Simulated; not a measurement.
# Li2ZnO2: the cost of one run

Method: DFT PBE, scalar-relativistic, plane waves, PAW, unless a step names another level.

## Step 1: The structure to begin with

It takes space group Cm (No. 8, monoclinic). The conventional cell has a = 7.414 Å, b = 6.345 Å, c = 5.280 Å, α = 90.00°, β = 110.58°, γ = 90.00°. Li (site symmetry 1) has 4 O at 1.93 to 2.02 Å in its first shell of neighbours. Around Li (site symmetry m) lie 4 O at 1.91 to 2.09 Å. Li (site symmetry m) has 3 O at 1.84 to 1.99 Å in its first shell of neighbours. Around Zn (site symmetry m) lie 4 O at 1.87 to 2.16 Å. Zn (site symmetry m) is surrounded by 3 O at 1.89 to 1.95 Å. O (site symmetry 1) has 2 Zn at 1.95 to 2.16 Å and 4 Li at 1.99 to 2.09 Å in its first shell of neighbours. O (site symmetry m) has 4 Li at 1.84 to 1.93 Å and 1 Zn at 1.87 Å in its first shell of neighbours. O (site symmetry m) is surrounded by 2 Zn at 1.89 to 1.92 Å and 3 Li at 1.97 to 1.99 Å.

Coordinates:

```
Li Zn O
1.0
     3.70698   -3.17232   -0.01563
     3.70698    3.17232   -0.01563
    -1.83535    0.00000    4.95031
Li Zn O
4 2 4
Direct
  0.00612 0.51247 0.98956
  0.51247 0.00612 0.98956
  0.54457 0.54457 0.10873
  0.90897 0.90897 0.58953
  0.04027 0.04027 0.12513
  0.41277 0.41277 0.60041
  0.22211 0.71916 0.83103
  0.81867 0.81867 0.21629
  0.71916 0.22211 0.83103
  0.31448 0.31448 0.21872
```

It is the end of an earlier relaxation with the same method, from a generated guess; it needn't be the stable form of this composition. At a tolerance of 0.02 Å it has space group Cm (No. 8); it has 11.62 Å³/atom, an uncorrected energy of -1.62 eV/atom over the elements and, on its mesh, gap 1.86 eV.

## Step 2: Band edges anywhere in the zone

File input.yaml:

```yaml
crystal:
  lattice:
    - [3.7069781362, -3.1723178664, -0.015629349]
    - [3.7069781362, 3.1723178664, -0.015629349]
    - [-1.8353517146, 0.0, 4.950311067]
  atoms:
    - { symbol: Li, position: [0.0061230484, 0.5124729208, 0.9895565813] }
    - { symbol: Li, position: [0.5124729208, 0.0061230484, 0.9895565813] }
    - { symbol: Li, position: [0.5445654809, 0.5445654809, 0.1087322593] }
    - { symbol: Li, position: [0.9089691123, 0.9089691123, 0.5895321318] }
    - { symbol: Zn, position: [0.0402685536, 0.0402685536, 0.1251340741] }
    - { symbol: Zn, position: [0.4127660695, 0.4127660695, 0.6004131909] }
    - { symbol: O, position: [0.2221126233, 0.719155431, 0.8310311908] }
    - { symbol: O, position: [0.8186742066, 0.8186742066, 0.2162869237] }
    - { symbol: O, position: [0.719155431, 0.2221126233, 0.8310311908] }
    - { symbol: O, position: [0.3144755831, 0.3144755831, 0.2187226634] }
basis:
  ecutwfc: 420
kpoints:
  mp_grid: { grid: [6, 6, 6] }
  band_path: { path: [VBM, CBM], npoints: 2 }
hamiltonian:
  xc: pbe
scf:
  occupations: { method: gaussian, width: 0.02 }
output:
  forces: false
  stress: false
  eigenvalues: true
checkpoint:
  read: start.run
  write: ck
  compress: false
  write_wavefunctions: false
  write_every: 100000
```

Launch:

```console
$ dft run input.yaml --threads 1 --pin off --max-ram 2560MiB --backend cpu --events-out ev --progress --plain --runs-dir out
```

Q: Estimate wall time and peak memory on 1 thread of Intel Xeon 6975P-C (Granite Rapids), shared host.

About 24 s, with a peak of 0.53 GiB.
